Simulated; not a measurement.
# TlIn2: one candidate structure

Where does TlIn2 go from the start given, fluorite type (Fm-3m, No. 225)?

Program: an electronic-structure code. Level of theory: DFT PBE, scalar-relativistic, plane waves, PAW. These are calculated values, not measurements.

### Step 1. The structure to begin with

It takes space group Fm-3m (No. 225, cubic). The conventional cell has a = 6.721 Å, b = 6.721 Å, c = 6.721 Å, α = 90.00°, β = 90.00°, γ = 90.00°. Tl (site symmetry m-3m) has 8 In at 2.91 Å as nearest neighbours. In (site symmetry -43m) is surrounded by 4 Tl at 2.91 Å.

Structure file:

```cif
data_structure
_symmetry_space_group_name_H-M 'Fm-3m'
_symmetry_Int_Tables_number 225
_cell_length_a 6.7208
_cell_length_b 6.7208
_cell_length_c 6.7208
_cell_angle_alpha 90.000
_cell_angle_beta 90.000
_cell_angle_gamma 90.000
_cell_volume 303.58
loop_
_atom_site_label
_atom_site_type_symbol
_atom_site_symmetry_multiplicity
_atom_site_Wyckoff_symbol
_atom_site_fract_x
_atom_site_fract_y
_atom_site_fract_z
_atom_site_occupancy
Tl1 Tl 4 a 0.00000 0.00000 0.00000 1
In1 In 8 c 0.25000 0.75000 0.75000 1
```

This is candidate A: fluorite type (Fm-3m, No. 225).

### Step 2. Quick check of gap, pressure and forces (candidate A)

File input.yaml:

```yaml
crystal:
  lattice:
    - [0.0, 3.3604239669, 3.3604239669]
    - [3.3604239669, 0.0, 3.3604239669]
    - [3.3604239669, 3.3604239669, 0.0]
  atoms:
    - { symbol: Tl, position: [0.0, 0.0, 0.0] }
    - { symbol: In, position: [0.25, 0.25, 0.25] }
    - { symbol: In, position: [0.75, 0.75, 0.75] }
basis:
  ecutwfc: 420
kpoints:
  mp_grid: { grid: [6, 6, 6] }
hamiltonian:
  xc: pbe
scf:
  occupations: { method: gaussian, width: 0.1 }
  lower_state_search: "off"
output:
  forces: true
  stress: true
  eigenvalues: true
```

The run is started by

```console
> dft run input.yaml --threads 1 --pin off --max-ram 2560MiB --backend cpu --events-out ev --progress --plain --runs-dir out
```

Standard output:

```text
Warning: RAYON_NUM_THREADS=1 ignored (pool sized by the plan → 1); use --threads N
Engine: dft, x86_64-unknown-linux-gnu
Pseudopotentials: kind: paw
Pseudopotential: Tl, paw, valence charge 13, recommended cutoff 420 eV (normal), Tl.paw
Pseudopotential: In, paw, valence charge 13, recommended cutoff 420 eV (normal), In.paw
Functional definition: PBE
  parameter kappa = 0.804
  parameter beta = 0.06672455060314922
  exchange = pbe_x(kappa = kappa, mu = beta*pi^2/3)
  correlation = pbe_c(beta = beta)
Crystal: 3 atoms, lattice volume = 75.895 Å³
Basis set: ecut = 420 eV, 1459 PW (Γ), exchange–correlation on 64×64×64 points (8 copies of the dense FFT grid, shifted against one another)
Bands: 24, of which v1, the nominal top of the filled ones, is band 20 counted from 1 (19 counted from 0)
Symmetry: 48 space group operations
Space group: Fm-3m (ITA 225), of the structure as read, at distance tolerance 4.2e-5 Å
k-points: 16 of 216
Non-local potential: Tl, projectors of the file, l = 0: 2, l = 1: 2, l = 2: 2, l = 3: 1
Non-local potential: In, projectors of the file, l = 0: 2, l = 1: 2, l = 2: 2, l = 3: 2
PAW form: soft (Blöchl's): semilocal exchange-correlation on the pseudo side does not see the compensation charge
PAW one-centre angular grid: Tl, 590 points (default); XC on 64 Gauss nodes
PAW one-centre angular grid: In, 590 points (default); XC on 64 Gauss nodes
Initial density: superposition of atomic densities (neutral atoms: chi_scale 0, normalization atom), corrected by the library's trained network
Initial wavefunctions: pseudopotential atomic-orbital guess
Functional: x = pbe(κ = 0.804, μ = 0.2195149727645171), c = pbe(β = 0.06672455060314922)
SCF iter   1: F=—  HF=-22638.705309 eV  |F-HF|=—  |Δ(HF+E_count)|=         —  Δρ=1.62e-3  dr2=2.79e-3  ethr=1.77e-3  ⟨swp⟩=5.9  Hψ=1777  notcnv=0
preconditioner: auto → LDOS  [metal: Δε(μ)=0.015 eV  Ē_g=15.021 eV  σ=0.100 eV  W_gap=0.08  n_scr=14 (ndim 8)  ℏωp=26.6 eV  f_vac=0.029  D(μ)=2.01/eV (n_scr^D=14)  β→1.0]
SCF iter   2: F=—  HF=-22638.702369 eV  |F-HF|=—  |Δ(HF+E_count)|=   2.94e-3  Δρ=1.43e-3  dr2=1.13e-3  ethr=7.16e-6  ⟨swp⟩=2.0  Hψ=827  notcnv=0  defer=1
SCF iter   3: F=—  HF=-22638.701910 eV  |F-HF|=—  |Δ(HF+E_count)|=   4.59e-4  Δρ=3.73e-4  dr2=1.67e-4  ethr=2.91e-6  ⟨swp⟩=2.0  Hψ=681  notcnv=0  defer=1
SCF iter   4: F=—  HF=-22638.701859 eV  |F-HF|=—  |Δ(HF+E_count)|=   5.11e-5  Δρ=1.77e-4  dr2=2.20e-5  ethr=4.28e-7  ⟨swp⟩=2.7  Hψ=634  notcnv=0  defer=1
SCF iter   5: F=—  HF=-22638.701857 eV  |F-HF|=—  |Δ(HF+E_count)|=   1.91e-6  Δρ=5.77e-5  dr2=1.70e-6  ethr=5.64e-8  ⟨swp⟩=2.4  Hψ=690  notcnv=0  defer=1
SCF iter   6: F=-22638.701856 eV  HF=-22638.701856 eV  |F-HF|=3.30e-8  |Δ(HF+E_count)|=   6.95e-7  Δρ=9.90e-6  dr2=5.85e-8  ethr=2.56e-10  ⟨swp⟩=4.1  Hψ=1809  notcnv=0
SCF 1 converged in 6 iterations: F = -22638.701856 eV  dr2 = 5.85e-8
SCF converged after 6 iterations
Free energy (F): -22638.701856 eV
Harris-Foulkes:  -22638.701856 eV  (|F-HF|=3.30e-8)
Internal energy: -22638.691680 eV  (E = F + TS)
E sigma→0 (E₀):  -22638.696768 eV
Entropy (-TS):   -0.010176 eV (-3.392 meV/atom)
Fermi energy:    11.409216 eV
--- Per-component energies (eV) ---
  E_band       = -14.541972
  E_kinetic    = 824.969273
  E_local      = -3154.154152  (includes V_loc(G=0)·N_el)
  E_nonlocal   = 1049.204310
  E_hartree    = 1242.892753
  E_xc         = -665.284229
  E_vxc        = -345.989535  (∫ρ·V_xc dr)
  E_paw        = -18470.810011  (= ΣΔE_a)
  E_vpaw       = -874.348782  (= ΣTr[D̂ρ^β])
  E_aug_tail   = 0.000086  (compensation charges beyond the density's cutoff)
  E_ewald      = -3465.509712
  E_smearing   = -0.010176  (= −TS)
  E_closure    = -0.000000  (closes the sum)
  Σ components = -22638.701856   (vs F -22638.701856, Δ=0.00e0)
--- Forces (eV/Å), atoms counted from 1 ---
  atom   1  Tl    -0.00000000    -0.00000000     0.00000000
  atom   2  In    -0.00000000    -0.00000000     0.00000000
  atom   3  In    -0.00000000     0.00000000    -0.00000000
  max |Σ_I F_I| component: 3.70e-17 eV/Å
--- Stress (GPa, compression-positive) ---
       13.586579      -0.000000      -0.000000
        0.000000      13.586579      -0.000000
        0.000000       0.000000      13.586579
  P = ⅓ Tr σ = 13.5866 GPa (135.866 kbar)
--- Band table (eV; the first three rows and the last of 16) ---
  k-point 0: bands = ["-3.7230", "-3.7230", "-3.5938", "-3.5938", "-3.5938", "-3.4036", "-3.4036", "-3.4036", "-3.1933", "-3.1933", "-0.7934", "-0.7934", "-0.7934", "-0.5939", "-0.5939", "0.4965", "10.5950", "11.5889", "12.4094", "12.4094", "12.4094", "12.7232", "12.7232", "12.7232"]
  k-point 1: bands = ["-3.6856", "-3.6856", "-3.6099", "-3.5837", "-3.5837", "-3.4161", "-3.4161", "-3.3921", "-3.2297", "-3.2297", "-0.8200", "-0.7690", "-0.7690", "-0.6044", "-0.6044", "0.8034", "8.7452", "10.4537", "11.5438", "11.5438", "12.8736", "13.4883", "13.4883", "15.0790"]
  k-point 2: bands = ["-3.6047", "-3.5871", "-3.5871", "-3.5563", "-3.5563", "-3.4486", "-3.4486", "-3.4114", "-3.3243", "-3.3243", "-0.8808", "-0.7339", "-0.7339", "-0.6134", "-0.6134", "1.7214", "6.0229", "10.0248", "10.9088", "10.9088", "13.3777", "13.3777", "13.4384", "16.0179"]
  k-point 15: bands = ["-3.6505", "-3.6177", "-3.5786", "-3.5136", "-3.5121", "-3.5118", "-3.4695", "-3.3743", "-3.3682", "-3.2656", "-0.8521", "-0.7075", "-0.6825", "-0.6619", "-0.6235", "3.8365", "4.9501", "6.3004", "7.9848", "11.4169", "13.1422", "15.0459", "16.5208", "18.7077"]
```

Wall time 1.1 s (1 thread of Intel Xeon 6975P-C (Granite Rapids), shared host); peak memory 0.37 GiB.

Read-out: pressure 13.6 GPa, largest force 0.00 eV/Å, gap on this mesh none (metal). Stress or forces are large, so a loose relaxation on a coarse mesh comes first.

### Step 3. A loose first relaxation (candidate A)

input.yaml: that of step 2 with these lines changed.

```diff
@@ -12,3 +12,3 @@
 kpoints:
-  mp_grid: { grid: [6, 6, 6] }
+  mp_grid: { grid: [4, 4, 4] }
 hamiltonian:
@@ -22 +22,6 @@
   eigenvalues: true
+relax:
+  adjacent_minimum: "off"
+  f_tol: 0.04
+  max_steps: 70
+  cell: { stress_tol: 0.4 }
```

The run is started by

```console
> dft run input.yaml --threads 1 --pin off --max-ram 2560MiB --backend cpu --events-out ev --progress --plain --runs-dir out
```

Standard output:

```text
Warning: RAYON_NUM_THREADS=1 ignored (pool sized by the plan → 1); use --threads N
[... 9 set-up lines as earlier in the session ...]
Crystal: 3 atoms, lattice volume = 75.895 Å³
Basis set: ecut = 420 eV, 1459 PW (Γ), exchange–correlation on 64×64×64 points (8 copies of the dense FFT grid, shifted against one another)
Bands: 24, of which v1, the nominal top of the filled ones, is band 20 counted from 1 (19 counted from 0)
[... 2 set-up lines as earlier in the session ...]
k-points: 8 of 64
[... 8 set-up lines as earlier in the session ...]
SCF iter   1: F=—  HF=-22638.725780 eV  |F-HF|=—  |Δ(HF+E_count)|=         —  Δρ=1.23e-3  dr2=1.52e-3  ethr=1.77e-3  ⟨swp⟩=5.5  Hψ=871  notcnv=0
preconditioner: auto → LDOS  [insulator: Δε(μ)=0.473 eV  Ē_g=15.008 eV  σ=0.100 eV  W_gap=0.69  n_scr=14 (ndim 8)  ℏωp=26.6 eV  f_vac=0.029  D(μ)=2.52/eV (n_scr^D=14)  ε∞_Penn≈4.1  β→1.0]
SCF iter   2: F=—  HF=-22638.723382 eV  |F-HF|=—  |Δ(HF+E_count)|=   2.40e-3  Δρ=1.36e-3  dr2=8.75e-4  ethr=3.91e-6  ⟨swp⟩=2.0  Hψ=415  notcnv=0  defer=1
SCF iter   3: F=—  HF=-22638.723002 eV  |F-HF|=—  |Δ(HF+E_count)|=   3.80e-4  Δρ=3.43e-4  dr2=9.74e-5  ethr=2.24e-6  ⟨swp⟩=2.0  Hψ=317  notcnv=0  defer=1
SCF iter   4: F=—  HF=-22638.723010 eV  |F-HF|=—  |Δ(HF+E_count)|=   7.28e-6  Δρ=2.24e-4  dr2=2.40e-5  ethr=2.50e-7  ⟨swp⟩=2.0  Hψ=338  notcnv=0  defer=1
SCF iter   5: F=—  HF=-22638.722999 eV  |F-HF|=—  |Δ(HF+E_count)|=   1.02e-5  Δρ=3.26e-5  dr2=6.93e-7  ethr=6.16e-8  ⟨swp⟩=2.0  Hψ=334  notcnv=0  defer=1
SCF iter   6: F=-22638.722999 eV  HF=-22638.722999 eV  |F-HF|=4.24e-9  |Δ(HF+E_count)|=   1.74e-7  Δρ=2.66e-6  dr2=3.19e-9  ethr=2.56e-10  ⟨swp⟩=4.1  Hψ=871  notcnv=0
SCF 1 converged in 6 iterations: F = -22638.722999 eV  dr2 = 3.19e-9
relax step   1: F+E_penalty+E_count = -22638.72299930 eV  Δ(F+E_penalty+E_count) = +0.000e0 eV  max|allowed force component| = 7.710e-18 eV/Å  Δτ_max = 0.0000 Å  P = +13.882 GPa  Ω = 75.895 Å³  (6 SCF iters, dr2 threshold 1.00e-7 eV, accepted)
Crystal: 3 atoms, lattice volume = 87.544 Å³
Basis set: ecut = 420 eV, 1687 PW (Γ), exchange–correlation on 64×64×64 points (8 copies of the dense FFT grid, shifted against one another)
Initial density: handed on by an earlier stage of this run
Initial wavefunctions: those handed on with the density
iter 1 solved again at ethr=5.06e-5 eV; its pass at ethr=3.10e-3 eV (dr2=1.97e-2 eV) is discarded
SCF iter   1: F=—  HF=-22639.341296 eV  |F-HF|=—  |Δ(HF+E_count)|=         —  Δρ=4.66e-3  dr2=1.98e-2  ethr=5.06e-5  ⟨swp⟩=1.1  Hψ=1178  notcnv=0
preconditioner: auto → LDOS  [insulator: Δε(μ)=0.326 eV  Ē_g=14.480 eV  σ=0.100 eV  W_gap=0.72  n_scr=14 (ndim 8)  ℏωp=24.8 eV  f_vac=0.053  D(μ)=2.42/eV (n_scr^D=14)  ε∞_Penn≈3.9  β→1.0]
SCF iter   2: F=—  HF=-22639.340513 eV  |F-HF|=—  |Δ(HF+E_count)|=   7.83e-4  Δρ=2.52e-3  dr2=4.00e-3  ethr=5.06e-5  ⟨swp⟩=2.0  Hψ=347  notcnv=0
SCF iter   3: F=—  HF=-22639.340911 eV  |F-HF|=—  |Δ(HF+E_count)|=   3.98e-4  Δρ=1.06e-3  dr2=9.92e-4  ethr=1.03e-5  ⟨swp⟩=2.0  Hψ=347  notcnv=0
SCF iter   4: F=—  HF=-22639.340767 eV  |F-HF|=—  |Δ(HF+E_count)|=   1.45e-4  Δρ=3.66e-4  dr2=1.62e-4  ethr=2.54e-6  ⟨swp⟩=2.0  Hψ=309  notcnv=0
SCF iter   5: F=—  HF=-22639.340767 eV  |F-HF|=—  |Δ(HF+E_count)|=   2.96e-7  Δρ=1.76e-4  dr2=2.90e-5  ethr=4.16e-7  ⟨swp⟩=2.0  Hψ=256  notcnv=0
SCF iter   6: F=—  HF=-22639.340767 eV  |F-HF|=—  |Δ(HF+E_count)|=   1.91e-7  Δρ=2.36e-5  dr2=6.62e-7  ethr=7.42e-8  ⟨swp⟩=2.0  Hψ=347  notcnv=0
SCF iter   7: F=-22639.340768 eV  HF=-22639.340768 eV  |F-HF|=1.07e-8  |Δ(HF+E_count)|=   4.85e-7  Δρ=3.32e-6  dr2=1.43e-8  ethr=7.69e-10  ⟨swp⟩=5.9  Hψ=779  notcnv=0
SCF 2 converged in 7 iterations: F = -22639.340768 eV  dr2 = 1.43e-8
relax step   2: F+E_penalty+E_count = -22639.34076770 eV  Δ(F+E_penalty+E_count) = -6.178e-1 eV  max|allowed force component| = 9.175e-17 eV/Å  Δτ_max = 0.0000 Å  P = +4.567 GPa  Ω = 87.544 Å³  energy of the carried Pulay correction = -3.436e-3 eV  (7 SCF iters, dr2 threshold 3.00e-7 eV, accepted)
Crystal: 3 atoms, lattice volume = 94.651 Å³
Basis set: ecut = 420 eV, 1837 PW (Γ), exchange–correlation on 64×64×64 points (8 copies of the dense FFT grid, shifted against one another)
iter 1 solved again at ethr=7.67e-6 eV; its pass at ethr=3.10e-3 eV (dr2=2.99e-3 eV) is discarded
SCF iter   1: F=—  HF=-22639.464157 eV  |F-HF|=—  |Δ(HF+E_count)|=         —  Δρ=1.84e-3  dr2=3.57e-3  ethr=7.67e-6  ⟨swp⟩=2.1  Hψ=1174  notcnv=0
preconditioner: auto → LDOS  [insulator: Δε(μ)=0.160 eV  Ē_g=14.171 eV  σ=0.100 eV  W_gap=0.62  n_scr=14 (ndim 8)  ℏωp=23.8 eV  f_vac=0.056  D(μ)=2.22/eV (n_scr^D=14)  ε∞_Penn≈3.8  β→1.0]
SCF iter   2: F=—  HF=-22639.463869 eV  |F-HF|=—  |Δ(HF+E_count)|=   2.88e-4  Δρ=1.06e-3  dr2=7.85e-4  ethr=7.67e-6  ⟨swp⟩=2.0  Hψ=347  notcnv=0
SCF iter   3: F=—  HF=-22639.463823 eV  |F-HF|=—  |Δ(HF+E_count)|=   4.55e-5  Δρ=3.70e-4  dr2=1.43e-4  ethr=2.01e-6  ⟨swp⟩=2.0  Hψ=347  notcnv=0
SCF iter   4: F=—  HF=-22639.463799 eV  |F-HF|=—  |Δ(HF+E_count)|=   2.38e-5  Δρ=1.19e-4  dr2=2.04e-5  ethr=3.66e-7  ⟨swp⟩=2.0  Hψ=330  notcnv=0
SCF iter   5: F=—  HF=-22639.463804 eV  |F-HF|=—  |Δ(HF+E_count)|=   5.06e-6  Δρ=5.72e-5  dr2=3.69e-6  ethr=5.22e-8  ⟨swp⟩=2.0  Hψ=257  notcnv=0
SCF iter   6: F=-22639.463805 eV  HF=-22639.463805 eV  |F-HF|=8.77e-8  |Δ(HF+E_count)|=   5.08e-7  Δρ=7.99e-6  dr2=9.78e-8  ethr=7.69e-10  ⟨swp⟩=3.2  Hψ=782  notcnv=0
SCF 3 converged in 6 iterations: F = -22639.463805 eV  dr2 = 9.78e-8
relax step   3: F+E_penalty+E_count = -22639.46380488 eV  Δ(F+E_penalty+E_count) = -1.230e-1 eV  max|allowed force component| = 7.556e-17 eV/Å  Δτ_max = 0.0000 Å  P = +1.283 GPa  Ω = 94.651 Å³  energy of the carried Pulay correction = -5.180e-3 eV  (6 SCF iters, dr2 threshold 3.00e-7 eV, accepted)
Crystal: 3 atoms, lattice volume = 97.747 Å³
Basis set: ecut = 420 eV, 1917 PW (Γ), exchange–correlation on 64×64×64 points (8 copies of the dense FFT grid, shifted against one another)
iter 1 solved again at ethr=1.49e-6 eV; its pass at ethr=3.10e-3 eV (dr2=5.80e-4 eV) is discarded
SCF iter   1: F=—  HF=-22639.477691 eV  |F-HF|=—  |Δ(HF+E_count)|=         —  Δρ=7.87e-4  dr2=6.65e-4  ethr=1.49e-6  ⟨swp⟩=2.0  Hψ=1145  notcnv=0
preconditioner: auto → LDOS  [metal: Δε(μ)=0.100 eV  Ē_g=14.050 eV  σ=0.100 eV  W_gap=0.47  n_scr=14 (ndim 8)  ℏωp=23.5 eV  f_vac=0.056  D(μ)=2.76/eV (n_scr^D=14)  β→1.0]
SCF iter   2: F=—  HF=-22639.477634 eV  |F-HF|=—  |Δ(HF+E_count)|=   5.72e-5  Δρ=4.06e-4  dr2=1.41e-4  ethr=1.49e-6  ⟨swp⟩=2.0  Hψ=345  notcnv=0
SCF iter   3: F=—  HF=-22639.477640 eV  |F-HF|=—  |Δ(HF+E_count)|=   5.66e-6  Δρ=1.93e-4  dr2=4.01e-5  ethr=3.63e-7  ⟨swp⟩=2.0  Hψ=347  notcnv=0
SCF iter   4: F=—  HF=-22639.477632 eV  |F-HF|=—  |Δ(HF+E_count)|=   8.00e-6  Δρ=4.19e-5  dr2=3.44e-6  ethr=1.03e-7  ⟨swp⟩=2.0  Hψ=341  notcnv=0
SCF iter   5: F=—  HF=-22639.477633 eV  |F-HF|=—  |Δ(HF+E_count)|=   9.53e-7  Δρ=2.73e-5  dr2=8.47e-7  ethr=8.81e-9  ⟨swp⟩=2.0  Hψ=347  notcnv=0
SCF iter   6: F=-22639.477633 eV  HF=-22639.477633 eV  |F-HF|=2.79e-8  |Δ(HF+E_count)|=   1.56e-7  Δρ=4.77e-6  dr2=2.27e-8  ethr=7.69e-10  ⟨swp⟩=5.1  Hψ=757  notcnv=0
SCF 4 converged in 6 iterations: F = -22639.477633 eV  dr2 = 2.27e-8
relax step   4: F+E_penalty+E_count = -22639.47763255 eV  Δ(F+E_penalty+E_count) = -1.383e-2 eV  max|allowed force component| = 6.399e-17 eV/Å  Δτ_max = 0.0000 Å  P = +0.255 GPa  Ω = 97.747 Å³  energy of the carried Pulay correction = -5.874e-3 eV  (6 SCF iters, dr2 threshold 3.00e-7 eV, accepted)
Basis set: ecut = 420 eV, 1917 PW (Γ), exchange–correlation on 72×72×72 points (8 copies of the dense FFT grid, shifted against one another)
Initial wavefunctions: pseudopotential atomic-orbital guess (no wavefunctions were taken with the density)
iter 1 solved again at ethr=2.03e-7 eV; its pass at ethr=3.10e-3 eV (dr2=7.92e-5 eV) is discarded
SCF iter   1: F=—  HF=-22639.482794 eV  |F-HF|=—  |Δ(HF+E_count)|=         —  Δρ=1.35e-4  dr2=1.90e-6  ethr=2.03e-7  ⟨swp⟩=3.8  Hψ=1454  notcnv=0
preconditioner: auto → LDOS  [metal: Δε(μ)=0.099 eV  Ē_g=14.038 eV  σ=0.100 eV  W_gap=0.47  n_scr=14 (ndim 8)  ℏωp=23.5 eV  f_vac=0.053  D(μ)=2.77/eV (n_scr^D=14)  β→1.0]
SCF iter   2: F=—  HF=-22639.482864 eV  |F-HF|=—  |Δ(HF+E_count)|=   7.03e-5  Δρ=3.18e-5  dr2=6.53e-7  ethr=4.88e-9  ⟨swp⟩=2.0  Hψ=347  notcnv=0
SCF iter   3: F=—  HF=-22639.482864 eV  |F-HF|=—  |Δ(HF+E_count)|=   3.09e-7  Δρ=1.09e-5  dr2=7.27e-8  ethr=1.67e-9  ⟨swp⟩=2.0  Hψ=347  notcnv=0
SCF iter   4: F=—  HF=-22639.482864 eV  |F-HF|=—  |Δ(HF+E_count)|=   4.23e-8  Δρ=2.27e-6  dr2=3.50e-9  ethr=1.86e-10  ⟨swp⟩=2.0  Hψ=347  notcnv=0
SCF iter   5: F=-22639.482864 eV  HF=-22639.482864 eV  |F-HF|=4.37e-11  |Δ(HF+E_count)|=   3.64e-9  Δρ=3.68e-7  dr2=1.51e-10  ethr=4.92e-12  ⟨swp⟩=4.4  Hψ=701  notcnv=0
SCF 5 converged in 5 iterations: F = -22639.482864 eV  dr2 = 1.51e-10
relax step   5: F+E_penalty+E_count = -22639.48286360 eV  Δ(F+E_penalty+E_count) = -5.231e-3 eV  max|allowed force component| = 5.089e-17 eV/Å  Δτ_max = 0.0000 Å  P = +0.319 GPa  Ω = 97.747 Å³  stress off target by 3.19e-1 GPa  SCF on the basis re-selected at this cell (its energy is not comparable with the rows above)  (5 SCF iters)
basis re-selected at this cell: Δ(F+E_penalty+E_count) = -5.231e-3 eV, ΔP = +0.064 GPa vs the last step (what re-selecting the basis moved, of the pressure what is left beyond the Pulay correction that the steps carried, after the strain that the cell walked since its last selection, with what the two solves' SCF thresholds leave and, on support functions, any second-order correction that the steps lacked; it is no measure of the basis error at this ecutwfc). The dense FFT grid was sized anew with the basis: this SCF ran on 36×36×36 points, the steps before it on 32×32×32, so part of this shift can come from that change (see relax.cell in the input reference). This SCF's stress stands 3.19e-1 GPa from its target on what of the cell is left free (relax.cell.stress_tol is 4.00e-1 GPa) and its largest allowed force component is 5.09e-17 eV/Å (relax.f_tol is 4.00e-2 eV/Å): within both
SCF converged after 5 iterations
Free energy (F): -22639.482864 eV
Harris-Foulkes:  -22639.482864 eV  (|F-HF|=4.37e-11)
Internal energy: -22639.469034 eV  (E = F + TS)
E sigma→0 (E₀):  -22639.475949 eV
Entropy (-TS):   -0.013830 eV (-4.610 meV/atom)
Fermi energy:    7.672904 eV
--- Per-component energies (eV) ---
  E_band       = -133.073316
  E_kinetic    = 815.016954
  E_local      = -3590.381791  (includes V_loc(G=0)·N_el)
  E_nonlocal   = 1048.607331
  E_hartree    = 1402.410928
  E_xc         = -661.521792
  E_vxc        = -340.518978  (∫ρ·V_xc dr)
  E_paw        = -18468.405007  (= ΣΔE_a)
  E_vpaw       = -870.619220  (= ΣTr[D̂ρ^β])
  E_aug_tail   = 0.000085  (compensation charges beyond the density's cutoff)
  E_ewald      = -3185.195740
  E_smearing   = -0.013830  (= −TS)
  E_closure    = -0.000000  (closes the sum)
  Σ components = -22639.482864   (vs F -22639.482864, Δ=0.00e0)
--- Forces (eV/Å), atoms counted from 1 ---
  atom   1  Tl     0.00000000    -0.00000000    -0.00000000
  atom   2  In     0.00000000     0.00000000     0.00000000
  atom   3  In    -0.00000000    -0.00000000    -0.00000000
  max |Σ_I F_I| component: 2.78e-17 eV/Å
--- Stress (GPa, compression-positive) ---
        0.318912      -0.000000      -0.000000
        0.000000       0.318912       0.000000
       -0.000000       0.000000       0.318912
  P = ⅓ Tr σ = 0.3189 GPa (3.189 kbar)
--- Band table (eV; the first three rows and the last of 8) ---
  k-point 0: bands = ["-6.7708", "-6.7708", "-6.7145", "-6.7145", "-6.7145", "-6.6202", "-6.6202", "-6.6202", "-6.5296", "-6.5296", "-3.6490", "-3.6490", "-3.6490", "-3.5528", "-3.5528", "-1.2056", "6.1570", "6.8719", "8.8844", "8.8844", "8.8844", "9.1751", "9.1751", "9.1751"]
  k-point 1: bands = ["-6.7345", "-6.7345", "-6.7140", "-6.7010", "-6.7010", "-6.6335", "-6.6335", "-6.6244", "-6.5651", "-6.5651", "-3.6663", "-3.6328", "-3.6328", "-3.5580", "-3.5580", "-0.6788", "4.2004", "5.8837", "7.9487", "7.9487", "9.1204", "9.8266", "9.8266", "11.4603"]
  k-point 2: bands = ["-6.6920", "-6.6740", "-6.6740", "-6.6629", "-6.6629", "-6.6520", "-6.6520", "-6.6511", "-6.6441", "-6.6441", "-3.6857", "-3.6215", "-3.6215", "-3.5586", "-3.5586", "0.3812", "2.0814", "5.5961", "7.5892", "7.5892", "9.4592", "9.5633", "9.5633", "13.2124"]
  k-point 7: bands = ["-6.7159", "-6.7123", "-6.7123", "-6.6891", "-6.6636", "-6.6636", "-6.6541", "-6.6223", "-6.5876", "-6.5876", "-3.6502", "-3.6502", "-3.5874", "-3.5768", "-3.5694", "1.2765", "2.7711", "2.7711", "5.4188", "9.1974", "9.1974", "10.0366", "11.7342", "14.0472"]
--- Relaxed structure (4 steps of the walk, 4 accepted, 1 SCFs on fresh bases) ---
  F+E_penalty+E_count = -22639.48286360 eV   max|allowed force component| = 5.089e-17 eV/Å   (the final SCF, on the basis selected at the relaxed cell)
  cell:  # Å, volume = 97.7474 Å³
    - [2.407563285543166e-33, 3.656158943716303, 3.656158943716303]
    - [3.656158943716303, 1.528611609868677e-33, 3.656158943716303]
    - [3.656158943716303, 3.656158943716303, -7.515673748520994e-34]
  atoms:
    - { symbol: Tl, position: [-1.7080203349977613e-33, 1.386833707864313e-33, 7.345104341694903e-34] }
    - { symbol: In, position: [0.25, 0.25, 0.25] }
    - { symbol: In, position: [0.7500000000000001, 0.7500000000000001, 0.7500000000000001] }
```

Run time: 3.5 s. Hardware: 1 thread of Intel Xeon 6975P-C (Granite Rapids), shared host; peak memory 0.38 GiB.

Relaxation path:

```csv
step,E - E(step 1) (eV/cell),largest force component (eV/Å),pressure (GPa),volume (Å³)
1,0.0000,0.0000,13.88,75.89
2,-0.6178,0.0000,4.57,87.54
3,-0.7408,0.0000,1.28,94.65
4,-0.7546,0.0000,0.26,97.75
5,-0.7599,0.0000,0.32,97.75
```

Step 1 is the start. Step 5 repeats the geometry before it on a plane-wave basis chosen anew for that cell, so its energy need not be comparable with the rows above.

Lengths and angles in the start's conventional setting:

|  | before | after | change |
| --- | --- | --- | --- |
| a (Å) | 6.721 | 7.312 | +8.8 % |
| b (Å) | 6.721 | 7.312 | +8.8 % |
| c (Å) | 6.721 | 7.312 | +8.8 % |
| volume (Å³/atom) | 25.30 | 32.58 | +28.8 % |
| shortest distance (Å) | 2.910 | 3.166 | +8.8 % |
| space group (0.01 Å) | Fm-3m | Fm-3m | same |

The run keeps the 48 symmetry operations of the start, so it could not have lowered the symmetry.

(Part 1 of 2 ends here.)
